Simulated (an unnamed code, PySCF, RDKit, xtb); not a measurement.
# C2H3MgNaO: from the formula to a structure

Only the formula C2H3MgNaO is given. Aim: find the structure of lowest free energy at 298.15 K, then its properties.

Plan: many cheap relaxations first (GFN2-xTB), then density-functional screening, relaxation at BLYP-D3(BJ)/def2-SVP, vibrations and a final energy. The numbers are computed, not measured.

4 further runs of the same task are left out: 4 set aside as unsound or not needed.

## Step 1: Candidates

A program enumerates the bonding patterns with one Lewis structure each (two rings at most, one unusual centre or charged pair), with their diastereomers. O–O, O–halogen and N–halogen bonds and N–N–N chains are not drawn. That gives 40 candidates.

c008 [Na][C@@H]1C[O][Mg]1; c034 O/[C]([MgH])=[CH]\[Na]; c058 O=[CH][Mg][CH2][Na]; c092 [Na][C@@H]1O[CH2][Mg]1; c124 [Na][Mg][C@@H]1CO1; c130 [Na][C@@H]1[CH2][Mg][O]1; c140 C=[C]([Na])[O][MgH]; c148 [Na][O]/C=[CH]\[MgH]; c193 [Na]/[CH]=C\[O][MgH]; c214 O/C=[C](/[Na])[MgH]; c220 C=[C](O)[Mg][Na]; c228 O[C@H]1[Mg][C@@H]1[Na]; c261 O/C=[CH]\[Mg][Na]; c271 [Na][C@]1([MgH])CO1; c300 [Na][CH2][C@@H]1[O][Mg]1; c305 O[C@]1([Na])[CH2][Mg]1; c309 O/[C]([Na])=[CH]\[MgH]; c337 [OH][Mg]/[CH]=[CH]/[Na]; c339 O/[C]([MgH])=[CH]/[Na]; c387 [Na][O][C@@H]1[CH2][Mg]1; c409 [Na][O]/C=[CH]/[MgH]; c425 C=[C]([MgH])[O][Na]; c440 O[C@@H]1[Mg][C@@H]1[Na]; c456 [Na][C@H]1O[C@@H]1[MgH]; c478 C[C@]1([Na])[O][Mg]1; c480 O=[C]([MgH])[CH2][Na]; c503 [CH3][Mg][C](=O)[Na]; c561 O=[C]([Na])[CH2][MgH]; c606 [Na][C@@H]1O[C@@H]1[MgH]; c678 [OH][Mg]/[CH]=[CH]\[Na]; c734 C[C](=O)[Mg][Na]; c741 C=C[O][Mg][Na]; c754 C=[CH][Mg][O][Na]; c791 O/C=[CH]/[Mg][Na]; c817 O/[C]([Na])=[CH]/[MgH]; c836 O=C[C@H]([Na])[MgH]; c853 O=C[CH2][Mg][Na]; c948 [Na]/[CH]=C/[O][MgH]; c974 O/C=[C](\[Na])[MgH]; c991 C=[C]([Na])[Mg][OH].

Candidates are built by distance geometry, with a force field where one applies, in up to four conformers (letters a to d). 16 starts with atoms placed at random are added, to find patterns that the rules miss.

## Step 2: First filter: tight binding

All 68 starts are relaxed the same way. One of them, c478a (enumerated, embedded by distance geometry and UFF), in full:

File start.xyz:

```xyz
8
c478a
C     -0.447694     0.220988    -0.274982
C     -1.276316    -0.248966    -1.477094
Mg    -0.565148     0.531136    -3.310457
Na    -3.426991    -0.823904    -1.177024
O     -0.559026    -1.164554    -2.228060
H      0.546962     0.500299    -0.571158
H     -0.390770    -0.553390     0.500005
H     -0.913166     1.099878     0.159571
```

Launch:

```sh
$ xtb start.xyz --gfn 2 --opt
```

Standard output, cut to the lines that bear on the results:

```text
* xtb version 6.7.1
[...]
          :  # basis functions                  29          :
[...]
          :  # electrons                        20          :
[...]
          :  Hamiltonian                  GFN2-xTB          :
[...]
          :  net charge                          0          :
          :  unpaired electrons                  0          :
[...]
   *** convergence criteria satisfied after 34 iterations ***
[...]
   *** GEOMETRY OPTIMIZATION CONVERGED AFTER 30 ITERATIONS ***
[...]
   *** convergence criteria satisfied after 3 iterations ***
[...]
         ::                     SUMMARY                     ::
         :::::::::::::::::::::::::::::::::::::::::::::::::::::
         :: total energy             -10.609834008037 Eh    ::
         :: gradient norm              0.000872311862 Eh/a0 ::
         :: HOMO-LUMO gap              1.314759784524 eV    ::
         ::.................................................::
         :: SCC energy               -10.704250920001 Eh    ::
         :: -> isotropic ES            0.056627561379 Eh    ::
         :: -> anisotropic ES          0.000144071847 Eh    ::
         :: -> anisotropic XC          0.006312572983 Eh    ::
         :: -> dispersion             -0.003746479895 Eh    ::
         :: repulsion energy           0.094416911964 Eh    ::
         :: add. restraining           0.000000000000 Eh    ::
         :: total charge              -0.000000000000 e     ::
         :::::::::::::::::::::::::::::::::::::::::::::::::::::
[...]
        10        2.0000           -0.2539929              -6.9115 (HOMO)
        11                         -0.2056763              -5.5967 (LUMO)
[...]
          | TOTAL ENERGY              -10.609834008037 Eh   |
          | GRADIENT NORM               0.000872311862 Eh/α |
          | HOMO-LUMO GAP               1.314759784524 eV   |
           -------------------------------------------------
[...]
```

## Step 3: What the search left

68 of the 68 relaxations converged; 12 ended on a minimum already found. 56 distinct structures remain, the lowest 22 here:

```csv
label,start,SMILES after,spin,energy (kcal/mol),note
c742,random and drawn,[CH2][CH]1[Na][O]1[Mg] ‡,singlet,0.0,
c387a,drawn,[CH2][CH]1[Mg][O]1[Na] ‡,singlet,2.6,bonds changed
c130a,drawn,[CH2][CH][O]([Na])[Mg] ‡,singlet,2.9,bonds changed
c300b,drawn,[CH2][CH][O]([Na])[Mg] ‡,singlet,2.9,bonds changed
c741b,drawn,C=C[O][Mg][Na],singlet,4.2,
c454,random and drawn,[CH][C]12[O]3[Na]1[H][MgH]32 ‡,singlet,5.4,
c836a,drawn,[CH]12[Na]3[O]4[MgH]1[CH]243 ‡,singlet,19.0,bonds changed
c835,random,[NaH][O]1[CH][CH][Mg]1 ‡,singlet,21.4,
c148b,drawn,[NaH][O]1[CH][CH][Mg]1 ‡,singlet,21.4,bonds changed
c480c,drawn,[H]1[CH]2[C]34[MgH][O]3[Na]124 ‡,singlet,25.3,bonds changed
c368,random,[H]1[CH][C]2[NaH][O]2[Mg]1 ‡,singlet,26.2,
c148a,drawn,[H]1[Na]2[O]3[MgH]4[CH][C]1324 ‡,singlet,28.3,bonds changed
c561c,drawn,[H]1[CH][C]2[Na][O]2[MgH]1 ‡,singlet,29.9,bonds changed
c193a,drawn,[H]1[MgH]2[O]3[Na]4[CH][C]1342 ‡,singlet,34.2,bonds changed
c478a,drawn,[CH3][C]1[Na][O]1[Mg] ‡,singlet,36.9,bonds changed
c734a,drawn,[CH3][C]1[O][Mg]1[Na] ‡,singlet,39.8,bonds changed
c425a,drawn,[CH2][C]1[O][Na][MgH]1 ‡,singlet,42.3,
c140a,drawn,[CH2][C]12[O][MgH]1[Na]2 ‡,singlet,42.6,bonds changed
c200,random,[CH][C]1[NaH][OH][Mg]1 ‡,singlet,44.0,
c077,random,[CH]1[CH]2[Mg][OH][Na]12 ‡,singlet,45.2,
c124a,drawn,[Na][Mg]1[CH]2[CH2][O]21 ‡,singlet,45.5,bonds changed
c409a,drawn,[MgH][C]1[H][Na][O][CH]1 ‡,singlet,47.3,bonds changed
```

‡ marks the bonded skeleton alone, with all bonds drawn single: no Lewis structure was assigned that passes a check against the bond lengths.

## Step 4: Single points on the low minima

A choice of the minima (the low ones first, few conformers of a pattern, up to a cap) and the lowest that fell apart get a single point at r2SCAN-D4/def2-SVP on the tight-binding geometry, and one at HF/STO-3G for comparison. The lowest singlets are also tried as triplets at the same geometry (label ending in t). The first, c742:

File input.yaml:

```yaml
crystal:
  periodic: [false, false, false]
  atoms:
    - {symbol: C, position_ang: [-0.280185, -1.013547, 1.002312]}
    - {symbol: C, position_ang: [0.915765, -1.570943, 1.189836]}
    - {symbol: Mg, position_ang: [-1.407099, 0.475647, -1.479866]}
    - {symbol: Na, position_ang: [0.978030, 0.888099, -0.493422]}
    - {symbol: O, position_ang: [-0.688018, -0.405868, -0.087318]}
    - {symbol: H, position_ang: [1.635812, -1.637211, 0.383491]}
    - {symbol: H, position_ang: [-0.993068, -1.039637, 1.839338]}
    - {symbol: H, position_ang: [1.162413, -2.065902, 2.112679]}
basis:
  gaussian:
    orbitals: def2-SVP
total_charge: 0
hamiltonian:
  xc: r2scan
  dispersion: d4
scf:
  lower_state_search: off
```

Launch:

```sh
$ dft run input.yaml --threads 1 --pin off --max-ram 2610MiB --events-out events.jsonl --progress --plain --runs-dir runs
```

Standard output, cut to the lines that bear on the results:

```text
Warning: RAYON_NUM_THREADS=1 ignored (pool sized by the plan → 1); use --threads N
Functional definition: r2SCAN
  name "r2SCAN"
[...]
987 factors; their error is unknown
[...]
mean field -14020.30684996 eV, -515.2367734309 hartree, gradient 6.9e-6 eV, S^2 0.000000; 0 other end points of the search recorded, 0 dependent functions left out
reference -14020.30686637 eV, -515.2367740339 hartree; 23, 23 occupied and 67, 67 virtual orbitals, 987 factors
Total energy: -14020.34520078 eV, -515.2381827972 hartree
Checks for a lower state left out: stability, starts, cluster_reference, orbital_swaps, neighbouring_geometries, increment
```

It took 6.3 s on 1 thread of Intel Xeon at 2.50GHz (Skylake/Cascade Lake), shared host.

Relative energies in kcal/mol, each column from its lowest structure that stays in one piece:

```csv
label,SMILES,spin,GFN2-xTB,HF/STO-3G,r2SCAN-D4/def2-SVP
c742,[CH2][CH]1[Na][O]1[Mg] ‡,singlet,0.0,86.4,0.0
c387a,[CH2][CH]1[Mg][O]1[Na] ‡,singlet,2.6,85.6,1.0
c741b,C=C[O][Mg][Na],singlet,4.2,76.7,1.9
c130a,[CH2][CH][O]([Na])[Mg] ‡,singlet,2.9,80.5,3.3
c300b,[CH2][CH][O]([Na])[Mg] ‡,singlet,2.9,79.3,3.6
c836a,[CH]12[Na]3[O]4[MgH]1[CH]243 ‡,singlet,19.0,2.8,13.5
c148a,[H]1[Na]2[O]3[MgH]4[CH][C]1324 ‡,singlet,28.3,0.0,20.2
c480c,[H]1[CH]2[C]34[MgH][O]3[Na]124 ‡,singlet,25.3,7.4,22.1
c742t,[CH2][CH]1[Na][O]1[Mg] ‡,triplet,–,–,24.9
c734a,[CH3][C]1[O][Mg]1[Na] ‡,singlet,39.8,88.3,25.1
c561c,[H]1[CH][C]2[Na][O]2[MgH]1 ‡,singlet,29.9,16.6,27.6
c387at,[CH2][CH]1[Mg][O]1[Na] ‡,triplet,–,–,27.8
c148b,[NaH][O]1[CH][CH][Mg]1 ‡,singlet,21.4,55.7,27.9
c193a,[H]1[MgH]2[O]3[Na]4[CH][C]1342 ‡,singlet,34.2,23.4,34.4
c835,[NaH][O]1[CH][CH][Mg]1 ‡,singlet,21.4,52.2,35.7
c454,[CH][C]12[O]3[Na]1[H][MgH]32 ‡,singlet,5.4,34.8,38.3
c478a,[CH3][C]1[Na][O]1[Mg] ‡,singlet,36.9,99.5,38.5
c741bt,C=C[O][Mg][Na],triplet,–,–,48.4
c176,[CH][CH].[OH][Mg][Na] ‡,singlet,48.0,164.6,50.9
c368,[H]1[CH][C]2[NaH][O]2[Mg]1 ‡,singlet,26.2,151.2,83.9
```

‡ marks the bonded skeleton alone, with all bonds drawn single: no Lewis structure was assigned that passes a check against the bond lengths.

## Step 5: Relaxing the best candidates

6 candidates are relaxed at BLYP-D3(BJ)/def2-SVP (chosen among the lowest in one piece). The first, c742:

File input.yaml:

```yaml
crystal:
  periodic: [false, false, false]
  atoms:
    - symbol: C
      position_ang: [-0.280185, -1.013547, 1.002312]
    - symbol: C
      position_ang: [0.915765, -1.570943, 1.189836]
    - symbol: Mg
      position_ang: [-1.407099, 0.475647, -1.479866]
    - symbol: Na
      position_ang: [0.978030, 0.888099, -0.493422]
    - symbol: O
      position_ang: [-0.688018, -0.405868, -0.087318]
    - symbol: H
      position_ang: [1.635812, -1.637211, 0.383491]
    - symbol: H
      position_ang: [-0.993068, -1.039637, 1.839338]
    - symbol: H
      position_ang: [1.162413, -2.065902, 2.112679]
basis:
  gaussian: {orbitals: def2-SVP}
hamiltonian: {xc: {name: BLYP}, dispersion: d3bj}
scf: {lower_state_search: off}
relax: {f_tol: 0.003}
```

Launch:

```sh
$ dft run input.yaml --threads 1 --pin off --max-ram 2610MiB --events-out events.jsonl --progress --plain --runs-dir runs
```

Standard output, cut to the lines that bear on the results:

```text
Warning: RAYON_NUM_THREADS=1 ignored (pool sized by the plan → 1); use --threads N
[...]
Functional definition: BLYP
  name "BLYP"
[...]
987 factors; their error is unknown
[...]
mean field -14023.02541647 eV, -515.3366789074 hartree, gradient 5.0e-6 eV, S^2 0.000000; 0 other end points of the search recorded, 0 dependent functions left out
[...]
reference -14023.02574260 eV, -515.3366908923 hartree; 23, 23 occupied and 67, 67 virtual orbitals, 987 factors
[...]
Atom 4 at    -0.647611    -0.587044    -0.279386 Å, force     0.000133    -0.000458     0.001132 eV/Å
Atom 5 at     1.721889    -1.731440     0.438120 Å, force     0.000858    -0.000300     0.000774 eV/Å
Atom 6 at    -1.049029    -1.036523     1.712950 Å, force     0.000887    -0.000227     0.000167 eV/Å
Atom 7 at     1.191559    -1.890976     2.238580 Å, force    -0.000449    -0.000105    -0.000393 eV/Å
Dipole moment:     0.831359     0.141246     0.295755 e Å
Checks for a lower state left out: stability, starts, cluster_reference, orbital_swaps, neighbouring_geometries, increment
```

It took 71 s on 1 thread of Intel Xeon at 2.50GHz (Skylake/Cascade Lake), shared host.

Energy change by step (eV): 0.0000, -0.2574, -0.3672, -0.3874, -0.3958, -0.4091, -0.4104, -0.4113, -0.4116, -0.4118, -0.4118, -0.4119, -0.4119, -0.3672, -0.4119.

After the run. Bond lengths: C1–C2 1.371 Å, C1–O5 1.333 Å, Mg3–O5 2.010 Å, Na4–O5 2.275 Å, C2–H6 1.105 Å, C1–H7 1.113 Å, C2–H8 1.099 Å. Angles: C2–C1–O5 125.3°, C1–O5–Mg3 150.1°, C1–O5–Na4 92.6°, Mg3–O5–Na4 91.0°, C1–C2–H6 121.3°, C1–C2–H8 120.5°, C2–C1–H7 118.3°, O5–C1–H7 116.3°, H6–C2–H8 117.5°.

## Step 6: After refinement

```csv
label,spin,r2SCAN-D4/def2-SVP (kcal/mol),"BLYP-D3(BJ)/def2-SVP, relaxed (kcal/mol)",time,note
c300b,singlet,3.6,0.0,2.1 min,same minimum as c742
c387a,singlet,1.0,0.0,3.6 min,same minimum as c742
c742,singlet,0.0,0.0,71 s,
c130a,singlet,3.3,0.0,2.6 min,same minimum as c742
c741b,singlet,1.9,3.1,36 s,
c836a,singlet,13.5,16.8,43 s,rearranged to [CH]1[MgH][O]2[Na][CH]12 ‡
```

‡ marks the bonded skeleton alone, with all bonds drawn single: no Lewis structure was assigned that passes a check against the bond lengths.

c300b: Bond lengths: C1–C2 1.371 Å, C2–O5 1.333 Å, Mg3–O5 2.010 Å, Na4–O5 2.276 Å, C1–H6 1.105 Å, C1–H7 1.099 Å, C2–H8 1.113 Å. Angles: C1–C2–O5 125.3°, C2–O5–Mg3 150.0°, C2–O5–Na4 92.5°, Mg3–O5–Na4 91.0°, C1–C2–H8 118.2°, O5–C2–H8 116.4°, C2–C1–H6 121.3°, C2–C1–H7 120.5°, H6–C1–H7 117.5°.

c387a: Bond lengths: C1–C2 1.371 Å, C1–O5 1.333 Å, Mg3–O5 2.010 Å, Na4–O5 2.276 Å, C1–H6 1.113 Å, C2–H7 1.099 Å, C2–H8 1.105 Å. Angles: C2–C1–O5 125.4°, C1–O5–Mg3 150.1°, C1–O5–Na4 92.6°, Mg3–O5–Na4 91.0°, C1–C2–H7 120.5°, C1–C2–H8 121.3°, C2–C1–H6 118.2°, O5–C1–H6 116.4°, H7–C2–H8 117.5°.

c742: Bond lengths: C1–C2 1.371 Å, C1–O5 1.333 Å, Mg3–O5 2.010 Å, Na4–O5 2.275 Å, C2–H6 1.105 Å, C1–H7 1.113 Å, C2–H8 1.099 Å. Angles: C2–C1–O5 125.3°, C1–O5–Mg3 150.1°, C1–O5–Na4 92.6°, Mg3–O5–Na4 91.0°, C1–C2–H6 121.3°, C1–C2–H8 120.5°, C2–C1–H7 118.3°, O5–C1–H7 116.3°, H6–C2–H8 117.5°.

c130a: Bond lengths: C1–C2 1.371 Å, C1–O5 1.333 Å, Mg3–O5 2.010 Å, Na4–O5 2.276 Å, C1–H6 1.113 Å, C2–H7 1.099 Å, C2–H8 1.105 Å. Angles: C2–C1–O5 125.4°, C1–O5–Mg3 150.1°, C1–O5–Na4 92.6°, Mg3–O5–Na4 91.0°, C1–C2–H7 120.5°, C1–C2–H8 121.3°, C2–C1–H6 118.2°, O5–C1–H6 116.4°, H7–C2–H8 117.5°.

## Step 7: Vibrations and thermal terms

The lowest few in one piece go on as finalists. Harmonic vibrations at BLYP-D3(BJ)/def2-SVP test each finalist and give the zero-point energy and the thermal terms. The first, c742:

File input.yaml:

```yaml
crystal:
  periodic: [false, false, false]
  atoms:
    - {symbol: C, position_ang: [-0.280610, -1.068022, 0.908756]}
    - {symbol: C, position_ang: [0.967466, -1.539841, 1.222036]}
    - {symbol: Mg, position_ang: [-1.739566, 0.693718, -1.377977]}
    - {symbol: Na, position_ang: [1.159552, 0.790766, -0.396029]}
    - {symbol: O, position_ang: [-0.647611, -0.587044, -0.279386]}
    - {symbol: H, position_ang: [1.721889, -1.731440, 0.438120]}
    - {symbol: H, position_ang: [-1.049029, -1.036523, 1.712950]}
    - {symbol: H, position_ang: [1.191559, -1.890976, 2.238580]}
basis:
  gaussian: {orbitals: def2-SVP}
hamiltonian: {xc: {name: BLYP}, dispersion: d3bj}
scf: {lower_state_search: "off"}
phonons: {}
```

Launch:

```sh
$ dft run input.yaml --threads 1 --pin off --max-ram 2610MiB --events-out events.jsonl --progress --plain --runs-dir runs
```

Standard output, cut to the lines that bear on the results:

```text
Warning: RAYON_NUM_THREADS=1 ignored (pool sized by the plan → 1); use --threads N
[... 2 set-up lines as earlier in the session ...]
[...]
987 factors; their error is unknown
[...]
mean field -14023.45064123 eV, -515.3523056290 hartree, gradient 6.1e-6 eV, S^2 0.000000; 0 other end points of the search recorded, 0 dependent functions left out
[...]
reference -14023.45097767 eV, -515.3523179927 hartree; 23, 23 occupied and 67, 67 virtual orbitals, 987 factors
[...]
Atom 6 at    -1.049029    -1.036523     1.712950 Å, force     0.000885    -0.000240     0.000171 eV/Å
Atom 7 at     1.191559    -1.890976     2.238580 Å, force    -0.000444    -0.000105    -0.000408 eV/Å
Dipole moment:     0.831353     0.141244     0.295757 e Å
Vibrations: 73.59 87.70 132.95 177.85 245.72 338.58 548.02 703.94 735.33 956.09 969.22 1197.43 1278.31 1380.92 1575.45 2965.98 3032.68 3149.15 cm⁻¹, zero-point energy 1.211878 eV
Checks for a lower state left out: stability, starts, cluster_reference, orbital_swaps, neighbouring_geometries, increment
```

It took 2.8 min on 1 thread of Intel Xeon at 2.50GHz (Skylake/Cascade Lake), shared host.

## Step 8: Zero-point energy and free-energy terms

At 298.15 K and 1 atm, ideal gas, rigid rotor and harmonic oscillator:

```csv
label,SMILES,spin,point group,lowest mode (cm⁻¹),zero-point (kcal/mol),G − E (kcal/mol)
c742,[CH2][CH]1[Na][O]1[Mg] ‡,singlet,C1,74,27.9,7.6
c741b,C=C[O][Mg][Na],singlet,Cs,34,28.0,6.8
c836a,[CH]1[MgH][O]2[Na][CH]12 ‡,singlet,C1,145,24.4,5.2
```

Chiral structures get −RT ln 2 for their mirror image.

‡ marks the bonded skeleton alone, with all bonds drawn single: no Lewis structure was assigned that passes a check against the bond lengths.

## Step 9: The final energy

Each finalist gets a single point at CCSD(T)/def2-SVP + MP2/def2-TZVPP - MP2/def2-SVP.

c742, CCSD(T)/def2-SVP:

input.yaml, as its differences from that of step 7:

```diff
@@ -13,4 +13,3 @@
   gaussian: {orbitals: def2-SVP}
-hamiltonian: {xc: {name: BLYP}, dispersion: d3bj}
-scf: {lower_state_search: "off"}
-phonons: {}
+magnetization: {spin_polarized: false, initial_magnetization: 0}
+correlation: {method: ccsd_t, frozen_orbitals: {H: 0, Na: 1, C: 1, O: 1, Mg: 1}}
```

Launch:

```sh
$ dft run input.yaml --threads 1 --pin off --max-ram 2610MiB --events-out events.jsonl --progress --plain --runs-dir runs
```

Standard output, cut to the lines that bear on the results:

```text
Warning: RAYON_NUM_THREADS=1 ignored (pool sized by the plan → 1); use --threads N
Functional definition: HF
  name "HF"
[...]
859 factors; integrals over basis functions are off by at most 1.4e-3 eV
[...]
mean field -13975.30816433 eV, -513.5831022352 hartree, gradient 2.1e-6 eV, S^2 0.000000; 1 other end points of the search recorded, 0 dependent functions left out; unrestricted orbitals would lower it
5 core orbitals not correlated: weight in the atoms' cores, before any rotation towards them, 1.000 or more for the frozen orbitals, at most 0.000 for the correlated occupied ones
reference -13975.30816433 eV, -513.5831022352 hartree; 18, 18 occupied and 67, 67 virtual orbitals, 859 factors
second order -13.54094595 eV of doubles, -0.00000000 eV of singles
cycle   1  -13.82869398 eV  change   -2.9e-1 eV  update   1.2e-1
[...]
cycle  10  -14.43059832 eV  change   -3.1e-5 eV  update   3.6e-5
perturbative correction -0.50098360 eV, -0.0184108076 hartree
Total energy: -13990.23974624 eV, -514.1318277494 hartree
```

It took 26 s on 1 thread of Intel Xeon at 2.50GHz (Skylake/Cascade Lake), shared host.

## Step 10: c742 at MP2/def2-TZVPP

input.yaml, as its differences from that of step 9:

```diff
@@ -12,4 +12,6 @@
 basis:
-  gaussian: {orbitals: def2-SVP}
-magnetization: {spin_polarized: false, initial_magnetization: 0}
-correlation: {method: ccsd_t, frozen_orbitals: {H: 0, Na: 1, C: 1, O: 1, Mg: 1}}
+  gaussian:
+    orbitals: def2-TZVPP
+correlation:
+  method: mp2
+  frozen_orbitals: {H: 0, Na: 1, C: 1, O: 1, Mg: 1}
```

Launch:

```sh
$ dft run input.yaml --threads 1 --pin off --max-ram 2610MiB --events-out events.jsonl --progress --plain --runs-dir runs
```

Standard output, cut to the lines that bear on the results:

```text
Warning: RAYON_NUM_THREADS=1 ignored (pool sized by the plan → 1); use --threads N
[... 2 set-up lines as earlier in the session ...]
[...]
1387 factors; integrals over basis functions are off by at most 7.8e-4 eV
[...]
mean field -13983.55809586 eV, -513.8862816267 hartree, gradient 6.8e-6 eV, S^2 0.000000; 2 other end points of the search recorded, 0 dependent functions left out; unrestricted orbitals would lower it
5 core orbitals not correlated: weight in the atoms' cores, before any rotation towards them, 1.000 or more for the frozen orbitals, at most 0.000 for the correlated occupied ones
reference -13983.55809586 eV, -513.8862816267 hartree; 18, 18 occupied and 176, 176 virtual orbitals, 1387 factors
second order -25.41494629 eV of doubles, -0.00000000 eV of singles
Total energy: -14008.97304215 eV, -514.8202636761 hartree
```

It took 20 s on 1 thread of Intel Xeon at 2.50GHz (Skylake/Cascade Lake), shared host.

## Step 11: c741b at CCSD(T)/def2-SVP

File input.yaml:

```yaml
crystal:
  periodic: [false, false, false]
  atoms:
    - {symbol: C, position_ang: [-1.071656, 1.382688, 0.773477]}
    - {symbol: C, position_ang: [-0.345731, 0.433183, 1.414895]}
    - {symbol: Mg, position_ang: [0.950598, -2.011221, -0.138294]}
    - {symbol: Na, position_ang: [2.125158, -4.250210, -1.639115]}
    - {symbol: O, position_ang: [0.241164, -0.631978, 0.864023]}
    - {symbol: H, position_ang: [-1.240177, 1.342120, -0.313807]}
    - {symbol: H, position_ang: [-1.507135, 2.216858, 1.341197]}
    - {symbol: H, position_ang: [-0.204068, 0.519309, 2.515780]}
basis:
  gaussian: {orbitals: def2-SVP}
correlation: {method: ccsd_t, frozen_orbitals: {H: 0, Na: 1, C: 1, O: 1, Mg: 1}}
```

Launch:

```sh
$ dft run input.yaml --threads 1 --pin off --max-ram 2610MiB --events-out events.jsonl --progress --plain --runs-dir runs
```

Standard output, cut to the lines that bear on the results:

```text
Warning: RAYON_NUM_THREADS=1 ignored (pool sized by the plan → 1); use --threads N
[... 2 set-up lines as earlier in the session ...]
[...]
862 factors; integrals over basis functions are off by at most 1.2e-3 eV
[...]
mean field -13975.36030055 eV, -513.5850182058 hartree, gradient 3.1e-6 eV, S^2 0.000000; 0 other end points of the search recorded, 0 dependent functions left out
5 core orbitals not correlated: weight in the atoms' cores, before any rotation towards them, 1.000 or more for the frozen orbitals, at most 0.000 for the correlated occupied ones
reference -13975.36030055 eV, -513.5850182058 hartree; 18, 18 occupied and 67, 67 virtual orbitals, 862 factors
second order -13.36788691 eV of doubles, -0.00000000 eV of singles
cycle   1  -13.68778714 eV  change   -3.2e-1 eV  update   1.2e-1
[...]
cycle  11  -14.26913296 eV  change    2.7e-5 eV  update   1.3e-5
perturbative correction -0.46552047 eV, -0.0171075616 hartree
Total energy: -13990.09495398 eV, -514.1265067317 hartree
```

Wall time 27 s (1 thread of Intel Xeon at 2.50GHz (Skylake/Cascade Lake), shared host).

For c742 the log finds that unrestricted Hartree-Fock orbitals lie lower, a sign to watch the closed-shell reference there.

[end of part 1 of 2]
